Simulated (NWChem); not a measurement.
C₅H₈; SMILES C=C/C=C/C

Program: NWChem. Pople sets run with spherical d functions. B3LYP is NWChem's, with the RPA form of VWN correlation. Each level has its own optimisation; frequencies are unscaled. Brackets give each atom's bonded neighbours. One conformer.

```json
[
 {"level": "Hartree-Fock/STO-3G", "r C–C [C(CCH)–C(CHH)] (Å)": "1.314", "r C–H [C(CCH)–H(C)] (Å)": "1.084", "r C–C [C(CCH)–C(CHHH)] (Å)": "1.519", "highest harmonic frequency (cm⁻¹)": "3812", "lowest (cm⁻¹)": "125", "zero-point energy (kcal/mol)": "83.9", "dipole (D)": "0.36"},
 {"level": "Hartree-Fock/3-21G", "r C–C [C(CCH)–C(CHH)] (Å)": "1.321", "r C–H [C(CCH)–H(C)] (Å)": "1.076", "r C–C [C(CCH)–C(CHHH)] (Å)": "1.507", "highest harmonic frequency (cm⁻¹)": "3395", "lowest (cm⁻¹)": "134", "zero-point energy (kcal/mol)": "76.7", "dipole (D)": "0.49"},
 {"level": "Hartree-Fock/6-31G*", "r C–C [C(CCH)–C(CHH)] (Å)": "1.323", "r C–H [C(CCH)–H(C)] (Å)": "1.079", "r C–C [C(CCH)–C(CHHH)] (Å)": "1.501", "highest harmonic frequency (cm⁻¹)": "3411", "lowest (cm⁻¹)": "136", "zero-point energy (kcal/mol)": "76.3", "dipole (D)": "0.49"},
 {"level": "B3LYP/6-31G*", "r C–C [C(CCH)–C(CHH)] (Å)": "1.341", "r C–H [C(CCH)–H(C)] (Å)": "1.091", "r C–C [C(CCH)–C(CHHH)] (Å)": "1.499", "highest harmonic frequency (cm⁻¹)": "3246", "lowest (cm⁻¹)": "139", "zero-point energy (kcal/mol)": "71.4", "dipole (D)": "0.58"},
 {"level": "LDA (Slater exchange, VWN5)/def2-SVP", "r C–C [C(CCH)–C(CHH)] (Å)": "1.345", "r C–H [C(CCH)–H(C)] (Å)": "1.110", "r C–C [C(CCH)–C(CHHH)] (Å)": "1.478", "highest harmonic frequency (cm⁻¹)": "3174", "lowest (cm⁻¹)": "141", "zero-point energy (kcal/mol)": "68.6", "dipole (D)": "0.80"},
 {"level": "PBE/def2-SVP", "r C–C [C(CCH)–C(CHH)] (Å)": "1.353", "r C–H [C(CCH)–H(C)] (Å)": "1.106", "r C–C [C(CCH)–C(CHHH)] (Å)": "1.496", "highest harmonic frequency (cm⁻¹)": "3176", "lowest (cm⁻¹)": "138", "zero-point energy (kcal/mol)": "68.8", "dipole (D)": "0.72"},
 {"level": "BLYP/def2-SVP", "r C–C [C(CCH)–C(CHH)] (Å)": "1.355", "r C–H [C(CCH)–H(C)] (Å)": "1.105", "r C–C [C(CCH)–C(CHHH)] (Å)": "1.505", "highest harmonic frequency (cm⁻¹)": "3150", "lowest (cm⁻¹)": "139", "zero-point energy (kcal/mol)": "68.6", "dipole (D)": "0.68"},
 {"level": "PBE0/def2-SVP", "r C–C [C(CCH)–C(CHH)] (Å)": "1.341", "r C–H [C(CCH)–H(C)] (Å)": "1.098", "r C–C [C(CCH)–C(CHHH)] (Å)": "1.490", "highest harmonic frequency (cm⁻¹)": "3268", "lowest (cm⁻¹)": "139", "zero-point energy (kcal/mol)": "71.2", "dipole (D)": "0.68"}
]
```
